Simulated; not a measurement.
# Au2Br: one candidate structure, part 2 of 2

Where does Au2Br go from the start given, tetragonal zirconia type (P4_2/nmc, No. 137)?

DFT PBE, scalar-relativistic, plane waves, PAW.

### Step 4. Relaxing again on a mesh for the new cell (candidate A)

The input, input.yaml:

```yaml
crystal:
  lattice:
    - [5.3908681617, 0.0, 0.0]
    - [0.0, 5.3908681617, 0.0]
    - [0.0, 0.0, 5.4376993333]
  atoms:
    - { symbol: Au, position: [0.0, 0.5, 0.4999038722] }
    - { symbol: Au, position: [0.0, 0.5, 0.9999038722] }
    - { symbol: Au, position: [0.5, 0.0, 9.61278e-05] }
    - { symbol: Au, position: [0.5, 0.0, 0.5000961278] }
    - { symbol: Br, position: [0.0, 0.0, 0.0] }
    - { symbol: Br, position: [0.5, 0.5, 0.5] }
basis:
  ecutwfc: 420
kpoints:
  mp_grid: { grid: [8, 8, 8] }
hamiltonian:
  xc: pbe
scf:
  occupations: { method: gaussian, width: 0.1 }
output:
  forces: true
  stress: true
  eigenvalues: true
relax:
  adjacent_minimum: "off"
  f_tol: 0.01
  max_steps: 80
  cell: { stress_tol: 0.05 }
```

On the command line:

```
$ dft run input.yaml --threads 1 --pin off --max-ram 2560MiB --backend cpu --events-out ev --progress --plain --runs-dir out
```

Output, shortened:

```text
Warning: RAYON_NUM_THREADS=1 ignored (pool sized by the plan → 1); use --threads N
[...]
Pseudopotentials: kind: paw
Pseudopotential: Au, paw, valence charge 19, recommended cutoff 420 eV (normal), Au.paw
Pseudopotential: Br, paw, valence charge 7, recommended cutoff 420 eV (normal), Br.paw
Functional definition: PBE
[...]
Crystal: 6 atoms, lattice volume = 158.027 Å³
Basis set: ecut = 420 eV, 3087 PW (Γ), exchange–correlation on 80×80×80 points (8 copies of the dense FFT grid, shifted against one another)
Bands: 54, of which v1, the nominal top of the filled ones, is band 45 counted from 1 (44 counted from 0)
Symmetry: 16 space group operations
Space group: P42/nmc (ITA 137), of the structure as read, at distance tolerance 5.4e-5 Å
k-points: 75 of 512
[...]
SCF iter   1: F=—  HF=-58161.522075 eV  |F-HF|=—  |Δ(HF+E_count)|=         —  Δρ=2.39e-3  dr2=8.83e-3  ethr=1.77e-3  ⟨swp⟩=7.0  Hψ=16050  notcnv=0  defer=27
[...]
  P = ⅓ Tr σ = 0.0176 GPa (0.176 kbar)
--- Band table (eV; the first three rows and the last of 75) ---
[...]
--- Relaxed structure (3 steps of the walk, 3 accepted, 1 SCFs on fresh bases) ---
  F+E_penalty+E_count = -58161.52390083 eV   max|allowed force component| = 7.876e-6 eV/Å   (the final SCF, on the basis selected at the relaxed cell)
  cell:  # Å, volume = 157.8680 Å³
    - [5.38335965956307, 2.160433228058398e-33, 1.3826772659573748e-32]
    - [1.9683947188976515e-33, 5.38335965956307, 2.5925198736700773e-33]
    - [1.375318085613192e-32, 2.6150414303912803e-33, 5.447376120501251]
  atoms:
    - { symbol: Au, position: [4.993083968096164e-35, 0.5, 0.499997088519278] }
    - { symbol: Au, position: [-2.401089334003991e-35, 0.5, 0.9999970885192779] }
    - { symbol: Au, position: [0.5, -1.1127965521984756e-36, 2.9114807218978357e-6] }
    - { symbol: Au, position: [0.5, 3.6996306013657968e-37, 0.5000029114807217] }
    - { symbol: Br, position: [-2.630044862379262e-35, 7.537361362703077e-37, 1.5577046381861357e-21] }
    - { symbol: Br, position: [0.5, 0.5, 0.49999999999999994] }
```

It took 63 s on 1 thread of Intel Xeon 6975P-C (Granite Rapids), shared host; peak memory 0.73 GiB.

The steps of the relaxation:

```csv
step,E - E(step 1) (eV/cell),largest force component (eV/Å),pressure (GPa),volume (Å³)
1,0.0000,0.0003,-0.01,158.03
2,-0.0003,0.0000,-0.03,158.01
3,-0.0004,0.0000,0.02,157.87
4,-0.0003,0.0000,0.02,157.87
```

Step 1 is the start. Step 4 repeats the geometry before it on a plane-wave basis chosen anew for that cell, so its energy need not be comparable with the rows above.

|  | before | after | change |
| --- | --- | --- | --- |
| a (Å) | 5.391 | 5.383 | -0.1 % |
| b (Å) | 5.391 | 5.383 | -0.1 % |
| c (Å) | 5.438 | 5.447 | +0.2 % |
| volume (Å³/atom) | 26.34 | 26.31 | -0.1 % |
| shortest distance (Å) | 2.695 | 2.692 | -0.1 % |
| space group (0.01 Å) | I4/mmm | I4/mmm | same |

### Step 5. Changed: scf.algorithm density_mixing, accuracy high, ecutwfc left out

The input, input.yaml:

```yaml
crystal:
  lattice:
    - [5.3833596596, 0.0, 0.0]
    - [0.0, 5.3833596596, 0.0]
    - [0.0, 0.0, 5.4473761205]
  atoms:
    - { symbol: Au, position: [0.0, 0.5, 0.4999970885] }
    - { symbol: Au, position: [0.0, 0.5, 0.9999970885] }
    - { symbol: Au, position: [0.5, 0.0, 2.9115e-06] }
    - { symbol: Au, position: [0.5, 0.0, 0.5000029115] }
    - { symbol: Br, position: [0.0, 0.0, 0.0] }
    - { symbol: Br, position: [0.5, 0.5, 0.5] }
kpoints:
  mp_grid: { grid: [8, 8, 8] }
hamiltonian:
  xc: pbe
scf:
  occupations: { method: gaussian, width: 0.1 }
  algorithm: density_mixing
output:
  forces: true
  eigenvalues: true
  stress: true
accuracy: high
```

On the command line:

```
$ dft run input.yaml --threads 1 --pin off --max-ram 2560MiB --backend cpu --events-out ev --progress --plain --runs-dir out
```

Output, shortened:

```text
Warning: the atoms were moved onto the symmetric positions of the space group found under crystal.symmetry.tolerance 1.0e-5 (fractional; no operation is sought that the atoms, as they stand in a round, miss by more than twice it, and no atom is moved by as much as it), and the run uses [...]
Warning: RAYON_NUM_THREADS=1 ignored (pool sized by the plan → 1); use --threads N
[...]
Pseudopotentials: kind: paw
Pseudopotential: Au, paw, valence charge 19, recommended cutoff 420 eV (normal), Au.paw
Pseudopotential: Br, paw, valence charge 7, recommended cutoff 420 eV (normal), Br.paw
Functional definition: PBE
[...]
Crystal: 6 atoms, lattice volume = 157.868 Å³
Basis set: ecut = 420 eV, 3067 PW (Γ), exchange–correlation on 90×90×90 points (8 copies of the dense FFT grid, shifted against one another)
Bands: 54, of which v1, the nominal top of the filled ones, is band 45 counted from 1 (44 counted from 0)
Symmetry: 32 space group operations
Space group: I4/mmm (ITA 139), of the structure as read, at distance tolerance 5.4e-5 Å
k-points: 75 of 512
[...]
SCF iter   1: F=—  HF=-58161.522479 eV  |F-HF|=—  |Δ(HF+E_count)|=         —  Δρ=2.42e-3  dr2=9.18e-3  ethr=1.77e-3  ⟨swp⟩=7.0  Hψ=16004  notcnv=0  defer=26
[...]
SCF iter   7: F=-58161.523901 eV  HF=-58161.523901 eV  |F-HF|=3.64e-11  |Δ(HF+E_count)|=   2.68e-9  Δρ=1.86e-7  dr2=3.24e-11  ethr=1.00e-12  ⟨swp⟩=4.0  Hψ=18337  notcnv=0
[...]
SCF converged after 7 iterations
Free energy (F): -58161.523901 eV
[...]
E sigma→0 (E₀):  -58161.519357 eV
Entropy (-TS):   -0.009088 eV (-1.515 meV/atom)
Fermi energy:    9.286420 eV
[...]
--- Forces (eV/Å), atoms counted from 1 ---
  atom   1  Au     0.00000000    -0.00000000    -0.00000000
  atom   2  Au     0.00000000    -0.00000000    -0.00000000
  atom   3  Au     0.00000000    -0.00000000    -0.00000000
  atom   4  Au     0.00000000    -0.00000000     0.00000000
  atom   5  Br     0.00000000    -0.00000000    -0.00000000
  atom   6  Br     0.00000000    -0.00000000    -0.00000000
[...]
--- Stress (GPa, compression-positive) ---
        0.017860       0.000000      -0.000000
        0.000000       0.017860      -0.000000
       -0.000000      -0.000000       0.017039
  P = ⅓ Tr σ = 0.0176 GPa (0.176 kbar)
--- Band table (eV; the first three rows and the last of 75) ---
[...]
```

Wall time 16 s (1 thread of Intel Xeon 6975P-C (Granite Rapids), shared host); peak memory 0.72 GiB.

| run | ending | energy change | pressure (GPa) | gap (eV) | force (eV/Å) | cycles | time |
| --- | --- | --- | --- | --- | --- | --- | --- |
| step 4 | converged | 0 | 0.0 | 0.00 | 0.00 | - | 63 s |
| variant | converged | 0.0 meV/atom | 0.0 | 0.00 | 0.00 | 7 | 16 s |

The changed input (solver and accuracy level) leaves the energy the same to the digits printed.

### Step 6. Ranking

The summary covers parts 1 to 2. Changes of volume or cell count from the first structure of part 1.

Formation energies count from the elements, computed with the same settings in runs not shown here.

Rows marked E are candidates relaxed earlier by the same steps.

| candidate | start | space group at the end | atoms | volume (Å³/atom) | energy above the lowest (meV/atom) | gap on the mesh (eV) | formation energy (eV/atom) |
| --- | --- | --- | --- | --- | --- | --- | --- |
| A | tetragonal zirconia type (P4_2/nmc, No. 137) | I4/mmm | 6 | 26.31 | 0.0 | 0.00 | +0.358 |
| E1 | AlB2 type (P6/mmm, No. 191) | P6/mmm | 3 | 23.08 | 95.9 | 0.00 | +0.454 |

In words: A (I4/mmm) is lowest, 96 meV/atom under E1. Other structures, not tried here, may lie lower. Candidate A ended in another space group than at the start: P4_2/nmc to I4/mmm. The lowest formation energy here, +0.36 eV/atom, is positive, so the elements lie lower than the structures tried; another structure of the compound can lie lower. Spin-orbit coupling is left out for Au.
